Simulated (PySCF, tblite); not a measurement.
# C₃H₄F₄: bond homolysis, part 3 of 4

tblite 0.8.0 and PySCF 2.14.0. Atoms count from 0. The steps go on from the part before.

## 16. Relaxing the molecule at PBE0-D3(BJ)/def2-SVP

This step treats C3H4F3 radical, labelled `C[C@@H](F)[C](F)F` (the label fixes atoms and charge, not where charge and spin sit).

Job settings and geometry (Å):

```
{"job": {"xc": "PBE0", "basis": "def2-SVP", "d3": "d3bj", "grid": 1, "kind": "geom"}, "charge": 0, "multiplicity": 2}
C      1.231967    -0.405958     0.171616
C     -0.255929    -0.325395     0.473255
F     -0.417640     0.060888     1.813512
C     -0.947215     0.634215    -0.422931
F     -2.278989     0.620526    -0.505288
F     -0.489112     1.880337    -0.540981
H      1.681877     0.579338     0.265640
H      1.708780    -1.078879     0.878689
H      1.384699    -0.775213    -0.837737
H     -0.754687    -1.299135     0.393998
```

Log:

```text
step   0  E = -415.45385438  max force = 0.015059
step   1  E = -415.45407793  max force = 0.022384
step   2  E = -415.45568665  max force = 0.008377
step   3  E = -415.45613465  max force = 0.002823
step   4  E = -415.45616992  max force = 0.000319
step   5  E = -415.45617573  max force = 0.000458
step   6  E = -415.45618294  max force = 0.000514
step   7  E = -415.45618426  max force = 0.000271
optimisation converged
```

Wall time 36 s (1 thread of Arm Neoverse V2, shared host).

Relaxation path:

```
step  energy from step 0 (eV)  largest force component (eV/Å)
   0                   0.0000                          0.7744
   1                  -0.0061                          1.1510
   2                  -0.0499                          0.4308
   3                  -0.0620                          0.1452
   4                  -0.0630                          0.0164
   5                  -0.0632                          0.0236
   6                  -0.0634                          0.0264
   7                  -0.0634                          0.0139
```

Distances of close pairs at the start and the end, largest changes first:

```csv
bond,before (Å),after (Å),change (Å)
C1–F2,1.404,1.389,-0.016
C3–F4,1.334,1.320,-0.015
C0–H8,1.086,1.099,+0.014
C0–C1,1.520,1.508,-0.012
C0–H6,1.087,1.099,+0.012
C0–H7,1.086,1.098,+0.012
C3–F5,1.333,1.322,-0.011
C1–C3,1.484,1.491,+0.007
```

The final coordinates are the input of the step that follows.

```csv
at the end point,value
point group (found at 0.08 Å tolerance),C1
"rotational constants (GHz, main isotopes)","5.115, 2.853, 2.342"
dipole moment (D),2.23
⟨S²⟩,0.753
```

## 17. Single point (C₃H₄F₃ radical, C[C@@H](F)[C](F)F): M06-2X/def2-TZVP

Geometry: PBE0-D3(BJ)/def2-SVP.

Job settings and geometry (Å):

```
{"job": {"kind": "sp", "xc": "M06-2X", "basis": "def2-TZVP", "grid": 3}, "charge": 0, "multiplicity": 2}
C      1.236571    -0.360807     0.094604
C     -0.225561    -0.341819     0.463663
F     -0.354139     0.024655     1.796870
C     -1.018750     0.596411    -0.380979
F     -2.327145     0.569731    -0.211125
F     -0.577759     1.840819    -0.445756
H      1.663204     0.647461     0.191586
H      1.776361    -1.040064     0.767679
H      1.372626    -0.703712    -0.940955
H     -0.680780    -1.340638     0.353800
```

Log:

```text
coarse grid: 41328 points
cycle   1  E = -416.0873476102  dE =  9.077e-01  |g| = 5.661e-01  |ddm| = 1.874e+00
cycle   2  E = -416.0511577417  dE =  3.619e-02  |g| = 7.175e-01  |ddm| = 7.641e-01
cycle   3  E = -416.2081079485  dE = -1.570e-01  |g| = 5.015e-02  |ddm| = 3.490e-01
cycle   4  E = -416.2092947364  dE = -1.187e-03  |g| = 2.303e-02  |ddm| = 5.276e-02
cycle   5  E = -416.2096486146  dE = -3.539e-04  |g| = 8.471e-03  |ddm| = 3.504e-02
cycle   6  E = -416.2097124581  dE = -6.384e-05  |g| = 4.183e-03  |ddm| = 1.414e-02
cycle   7  E = -416.2097285317  dE = -1.607e-05  |g| = 1.581e-03  |ddm| = 8.038e-03
cycle   8  E = -416.2097308518  dE = -2.320e-06  |g| = 5.467e-04  |ddm| = 3.174e-03
final grid: 124376 points
cycle   9  E = -416.2105554165  dE = -8.578e-06  |g| = 1.550e-03  |ddm| = 8.333e-03
cycle  10  E = -416.2105556781  dE = -2.617e-07  |g| = 1.456e-03  |ddm| = 1.821e-03
cycle  11  E = -416.2105562727  dE = -5.946e-07  |g| = 2.249e-04  |ddm| = 7.733e-04
cycle  12  E = -416.2105562989  dE = -2.615e-08  |g| = 1.069e-04  |ddm| = 2.600e-04
cycle  13  E = -416.2105563078  dE = -8.914e-09  |g| = 3.063e-05  |ddm| = 1.334e-04
converged SCF energy = -416.2105563078
```

Run time: 33 s. Hardware: 1 thread of Arm Neoverse V2, shared host.

## 18. Relaxing the molecule with GFN2-xTB

This step treats CF₃ radical, labelled `F[C](F)F` (the label fixes atoms and charge, not where charge and spin sit).

Job settings and geometry (Å):

```
{"job": {"kind": "relax", "xc": "GFN2-xTB", "basis": "xTB"}, "charge": 0, "multiplicity": 2}
C     -0.952800     0.586400    -0.547000
F     -0.845500     0.134000    -1.810600
F     -2.250100     0.662000    -0.264900
F     -0.471800     1.841300    -0.530500
```

Log:

```text
step      E/eV     max force
  0    -442.05772    2.414
  1    -442.13635    0.982
  2    -442.16848    0.499
  3    -442.18245    0.193
  4    -442.18362    0.032
  5    -442.18365    0.009
```

Along the way:

```
step  energy from step 0 (eV)  largest force (eV/Å)
   0                   0.0000                2.4142
   1                  -0.0786                0.9823
   2                  -0.1108                0.4990
   3                  -0.1247                0.1926
   4                  -0.1259                0.0320
   5                  -0.1259                0.0095
```

Distances of close pairs at the start and the end, largest changes first:

```
 bond  before (Å)  after (Å)  change (Å)
C0–F1       1.346      1.320      -0.026
C0–F3       1.344      1.320      -0.024
C0–F2       1.330      1.320      -0.010
```

The end geometry stands in the next job.

## 19. Infrared spectrum with GFN2-xTB

Job settings and geometry (Å):

```
{"job": {"kind": "ir", "xc": "GFN2-xTB", "basis": "xTB"}, "charge": 0, "multiplicity": 2}
C     -0.992162     0.638980    -0.605927
F     -0.824520     0.108678    -1.803011
F     -2.258895     0.639924    -0.234845
F     -0.444751     1.836191    -0.509266
```

Log:

```text
mode    cm-1     km/mol
  1     435.5     12.74
  2     436.0     12.74
  3     531.7     28.11
  4    1014.4      8.51
  5    1207.5    342.52
  6    1207.8    342.64
ZPE 28.907  H(298)-E 40.979  G(298)-E -38.859 kJ/mol  S 267.78 J/(mol K)
```

The strongest bands and the atoms that carry them (share of the mass-weighted mode):

| cm⁻¹ | km/mol | atoms |
| --- | --- | --- |
| 436 | 12.7 | F1 36 %, F3 33 %, F2 22 % |
| 436 | 12.7 | F2 39 %, F3 28 %, F1 24 % |
| 532 | 28.1 | C0 46 %, F2 18 %, F3 18 %, F1 18 % |
| 1014 | 8.5 | C0 36 %, F1 21 %, F3 21 %, F2 21 % |
| 1208 | 342.5 | C0 71 %, F2 19 % |
| 1208 | 342.6 | C0 71 %, F1 15 %, F3 14 % |

## 20. Geometry optimisation at PBE0-D3(BJ)/def2-SVP

This step treats CF₃ radical, labelled `F[C](F)F` (the label fixes atoms and charge, not where charge and spin sit).

Job settings and geometry (Å):

```
{"job": {"xc": "PBE0", "basis": "def2-SVP", "d3": "d3bj", "grid": 1, "kind": "geom"}, "charge": 0, "multiplicity": 2}
C     -0.992162     0.638980    -0.605927
F     -0.824520     0.108678    -1.803011
F     -2.258895     0.639924    -0.234845
F     -0.444751     1.836191    -0.509266
```

Log:

```text
step   0  E = -336.98249379  max force = 0.010141
step   1  E = -336.98202450  max force = 0.013297
step   2  E = -336.98298269  max force = 0.002818
step   3  E = -336.98303025  max force = 0.000325
step   4  E = -336.98304460  max force = 0.000536
step   5  E = -336.98279298  max force = 0.009004
step   6  E = -336.98295395  max force = 0.004002
step   7  E = -336.98300937  max force = 0.000317
step   8  E = -336.98300965  max force = 0.000122
optimisation converged
```

It took 8.2 s on 1 thread of Arm Neoverse V2, shared host.

Step by step: (the energy doesn't fall at every step)

```
step  energy from step 0 (eV)  largest force component (eV/Å)
   0                   0.0000                          0.5215
   1                   0.0128                          0.6838
   2                  -0.0133                          0.1449
   3                  -0.0146                          0.0167
   4                  -0.0150                          0.0276
   5                  -0.0081                          0.4630
   6                  -0.0125                          0.2058
   7                  -0.0140                          0.0163
   8                  -0.0140                          0.0063
```

Close pairs (by a distance rule), those that changed most:

| bond | before (Å) | after (Å) | change (Å) |
| --- | --- | --- | --- |
| C0–F1 | 1.320 | 1.310 | -0.010 |
| C0–F3 | 1.320 | 1.311 | -0.009 |
| C0–F2 | 1.320 | 1.311 | -0.009 |

The final coordinates are the input of the step that follows.

| at the end point | value |
| --- | --- |
| point group (found at 0.08 Å tolerance) | C3v |
| rotational constants (GHz, main isotopes) | 10.972, 10.954, 5.669 |
| dipole moment (D) | 0.23 |
| ⟨S²⟩ | 0.752 |

## 21. Single point (CF3 radical): M06-2X/def2-TZVP

Geometry: PBE0-D3(BJ)/def2-SVP.

Job settings and geometry (Å):

```
{"job": {"kind": "sp", "xc": "M06-2X", "basis": "def2-TZVP", "grid": 3}, "charge": 0, "multiplicity": 2}
C     -0.906437     0.667473    -0.657247
F     -1.109337     0.079974    -1.810932
F     -1.951145     0.556012     0.126449
F     -0.553409     1.920314    -0.811318
```

Log:

```text
coarse grid: 21080 points
cycle   1  E = -337.4775371981  dE =  7.271e-01  |g| = 5.738e-01  |ddm| = 1.449e+00
cycle   2  E = -337.4610978746  dE =  1.644e-02  |g| = 6.801e-01  |ddm| = 7.489e-01
cycle   3  E = -337.5979925854  dE = -1.369e-01  |g| = 4.784e-02  |ddm| = 2.757e-01
cycle   4  E = -337.5989715720  dE = -9.790e-04  |g| = 1.508e-02  |ddm| = 4.213e-02
cycle   5  E = -337.5992041100  dE = -2.325e-04  |g| = 4.089e-03  |ddm| = 3.683e-02
cycle   6  E = -337.5992317092  dE = -2.760e-05  |g| = 1.112e-03  |ddm| = 1.169e-02
cycle   7  E = -337.5992333915  dE = -1.682e-06  |g| = 2.953e-04  |ddm| = 2.369e-03
final grid: 56904 points
cycle   8  E = -337.5998590438  dE = -3.831e-06  |g| = 1.397e-03  |ddm| = 3.656e-03
cycle   9  E = -337.5998591841  dE = -1.402e-07  |g| = 1.242e-03  |ddm| = 1.111e-03
cycle  10  E = -337.5998595567  dE = -3.726e-07  |g| = 1.733e-04  |ddm| = 4.622e-04
cycle  11  E = -337.5998595684  dE = -1.172e-08  |g| = 5.046e-05  |ddm| = 1.107e-04
cycle  12  E = -337.5998595705  dE = -2.071e-09  |g| = 1.500e-05  |ddm| = 5.517e-05
converged SCF energy = -337.5998595705
```

It took 6.7 s on 1 thread of Arm Neoverse V2, shared host.

## 22. Optimising the geometry with GFN2-xTB

This step treats C₃H₃F₄ radical, labelled `C[C](F)C(F)(F)F` (the label fixes atoms and charge, not where charge and spin sit).

Job settings and geometry (Å):

```
{"job": {"kind": "relax", "xc": "GFN2-xTB", "basis": "xTB"}, "charge": 0, "multiplicity": 2}
C      1.247300    -0.413600     0.185600
C     -0.264900    -0.324000     0.411400
F     -0.487600     0.128000     1.700200
C     -0.971600     0.607200    -0.562300
F     -0.838000     0.121500    -1.776300
F     -2.278600     0.667900    -0.276900
F     -0.468900     1.832600    -0.520900
H      1.691500     0.599300     0.300000
H      1.699000    -1.088900     0.924700
H      1.430600    -0.790500    -0.813100
```

Log:

```text
step      E/eV     max force
  0    -729.30835    2.752
  1    -729.45640    1.339
  2    -729.50192    0.557
  3    -729.51630    0.412
  4    -729.52850    0.383
  5    -729.54029    0.422
  6    -729.55681    0.437
  7    -729.57404    0.536
  8    -729.59022    0.479
  9    -729.60249    0.305
 10    -729.60944    0.238
 11    -729.61265    0.149
 12    -729.61457    0.116
 13    -729.61588    0.101
 14    -729.61658    0.068
 15    -729.61694    0.049
 16    -729.61727    0.062
 17    -729.61771    0.070
 18    -729.61820    0.070
 19    -729.61861    0.066
 20    -729.61892    0.056
 21    -729.61925    0.061
 22    -729.61963    0.054
 23    -729.61991    0.047
 24    -729.62005    0.030
 25    -729.62014    0.027
 26    -729.62022    0.025
 27    -729.62028    0.020
 28    -729.62030    0.009
```

Hardware: 1 thread of Arm Neoverse V2, shared host.

Along the way:

| step | energy from step 0 (eV) | largest force (eV/Å) |
| --- | --- | --- |
| 0 | 0.0000 | 2.7518 |
| 1 | -0.1481 | 1.3389 |
| 2 | -0.1936 | 0.5574 |
| 3 | -0.2079 | 0.4117 |
| 4 | -0.2201 | 0.3831 |
| 5 | -0.2319 | 0.4219 |
| 6 | -0.2485 | 0.4373 |
| 7 | -0.2657 | 0.5356 |
| 8 | -0.2819 | 0.4792 |
| 9 | -0.2941 | 0.3046 |
| 10 | -0.3011 | 0.2382 |
| 11 | -0.3043 | 0.1494 |
| 12 | -0.3062 | 0.1163 |
| 13 | -0.3075 | 0.1005 |
| 14 | -0.3082 | 0.0683 |
| 15 | -0.3086 | 0.0489 |
| 16 | -0.3089 | 0.0624 |
| 17 | -0.3094 | 0.0704 |
| 18 | -0.3098 | 0.0701 |
| 19 | -0.3103 | 0.0661 |
| 20 | -0.3106 | 0.0559 |
| 21 | -0.3109 | 0.0610 |
| 22 | -0.3113 | 0.0539 |
| 23 | -0.3116 | 0.0474 |
| 24 | -0.3117 | 0.0297 |
| 25 | -0.3118 | 0.0270 |
| 26 | -0.3119 | 0.0246 |
| 27 | -0.3119 | 0.0197 |
| 28 | -0.3120 | 0.0093 |

Close pairs (by a distance rule), those that changed most:

| bond | before (Å) | after (Å) | change (Å) |
| --- | --- | --- | --- |
| C0–C1 | 1.532 | 1.471 | -0.061 |
| C1–F2 | 1.384 | 1.343 | -0.041 |
| C3–F6 | 1.325 | 1.363 | +0.037 |
| C1–C3 | 1.521 | 1.487 | -0.035 |
| C3–F4 | 1.314 | 1.345 | +0.031 |
| C0–H7 | 1.112 | 1.098 | -0.014 |
| C0–H8 | 1.098 | 1.088 | -0.010 |
| C3–F5 | 1.339 | 1.332 | -0.007 |

The end geometry stands in the next job.

## 23. Vibrational analysis with GFN2-xTB

Job settings and geometry (Å):

```
{"job": {"kind": "ir", "xc": "GFN2-xTB", "basis": "xTB"}, "charge": 0, "multiplicity": 2}
C      1.280654    -0.398945     0.206199
C     -0.137748    -0.090879     0.443814
F     -0.591248    -0.079555     1.707678
C     -0.981247     0.638091    -0.539934
F     -0.849257     0.108560    -1.769511
F     -2.277589     0.633354    -0.233860
F     -0.628420     1.946583    -0.681348
H      1.904922     0.501478     0.277740
H      1.628094    -1.107980     0.954712
H      1.410600    -0.811302    -0.793091
```

Log:

```text
mode    cm-1     km/mol
  1      29.8      3.00
  2      86.4      0.81
  3     130.8      1.36
  4     178.3      3.71
  5     307.4      2.29
  6     375.0      0.16
  7     382.0      5.49
  8     500.0     13.71
  9     513.0     16.01
 10     547.9     31.26
 11     733.9      3.53
 12     920.0    311.27
 13     972.3     21.15
 14     997.6     10.07
 15    1055.5    273.92
 16    1097.5    248.11
 17    1287.0     86.22
 18    1299.3     72.62
 19    1377.6     48.51
 20    1420.7     18.53
 21    1427.9     10.61
 22    2888.7      0.46
 23    3022.9      0.13
 24    3041.8      1.75
ZPE 147.101  H(298)-E 169.991  G(298)-E 60.660 kJ/mol  S 366.70 J/(mol K)
```

The strongest bands and the atoms that carry them (share of the mass-weighted mode):

| cm⁻¹ | km/mol | atoms |
| --- | --- | --- |
| 548 | 31.3 | F4 27 %, C0 17 %, C1 15 %, F6 12 % |
| 920 | 311.3 | C3 69 %, F6 21 % |
| 972 | 21.1 | H9 33 %, C0 18 %, F2 14 %, H8 13 % |
| 1056 | 273.9 | C3 64 %, F4 21 % |
| 1098 | 248.1 | C3 57 %, F5 21 % |
| 1287 | 86.2 | C1 67 %, C0 11 % |
| 1299 | 72.6 | C1 55 %, C3 24 % |
| 1378 | 48.5 | H7 32 %, H8 25 %, H9 24 %, C0 18 % |

## 24. Geometry optimisation at PBE0-D3(BJ)/def2-SVP

This step treats C₃H₃F₄ radical, labelled `C[C](F)C(F)(F)F` (the label fixes atoms and charge, not where charge and spin sit).

Settings changed since step 23:

```diff
@@ -1,2 +1,2 @@
-{"job": {"kind": "ir", "xc": "GFN2-xTB", "basis": "xTB"}, "charge": 0, "multiplicity": 2}
+{"job": {"xc": "PBE0", "basis": "def2-SVP", "d3": "d3bj", "grid": 1, "kind": "geom"}, "charge": 0, "multiplicity": 2}
 C      1.280654    -0.398945     0.206199
```

Log:

```text
step   0  E = -514.54785636  max force = 0.015325
step   1  E = -514.54944912  max force = 0.010464
step   2  E = -514.54959249  max force = 0.008189
step   3  E = -514.55001799  max force = 0.001872
step   4  E = -514.55004542  max force = 0.001342
step   5  E = -514.55006068  max force = 0.000445
step   6  E = -514.55006789  max force = 0.001216
step   7  E = -514.55007334  max force = 0.001104
step   8  E = -514.55007912  max force = 0.000360
optimisation converged
```

It took 55 s on 1 thread of Arm Neoverse V2, shared host.

Relaxation path:

| step | energy from step 0 (eV) | largest force component (eV/Å) |
| --- | --- | --- |
| 0 | 0.0000 | 0.7880 |
| 1 | -0.0433 | 0.5381 |
| 2 | -0.0472 | 0.4211 |
| 3 | -0.0588 | 0.0963 |
| 4 | -0.0596 | 0.0690 |
| 5 | -0.0600 | 0.0229 |
| 6 | -0.0602 | 0.0625 |
| 7 | -0.0603 | 0.0568 |
| 8 | -0.0605 | 0.0185 |

Distances of close pairs at the start and the end, largest changes first:

```
 bond  before (Å)  after (Å)  change (Å)
C3–F6       1.363      1.345      -0.017
C1–F2       1.343      1.330      -0.013
C0–H8       1.088      1.100      +0.012
C3–F4       1.345      1.336      -0.010
C0–H7       1.098      1.107      +0.009
C0–H9       1.089      1.098      +0.009
C1–C3       1.487      1.493      +0.006
C3–F5       1.332      1.328      -0.004
```

The next job starts from the end point, and lists it.

```csv
at the end point,value
point group (found at 0.08 Å tolerance),C1
"rotational constants (GHz, main isotopes)","3.582, 2.373, 1.923"
dipole moment (D),2.24
⟨S²⟩,0.754
```

(Continued in part 4 of 4.)
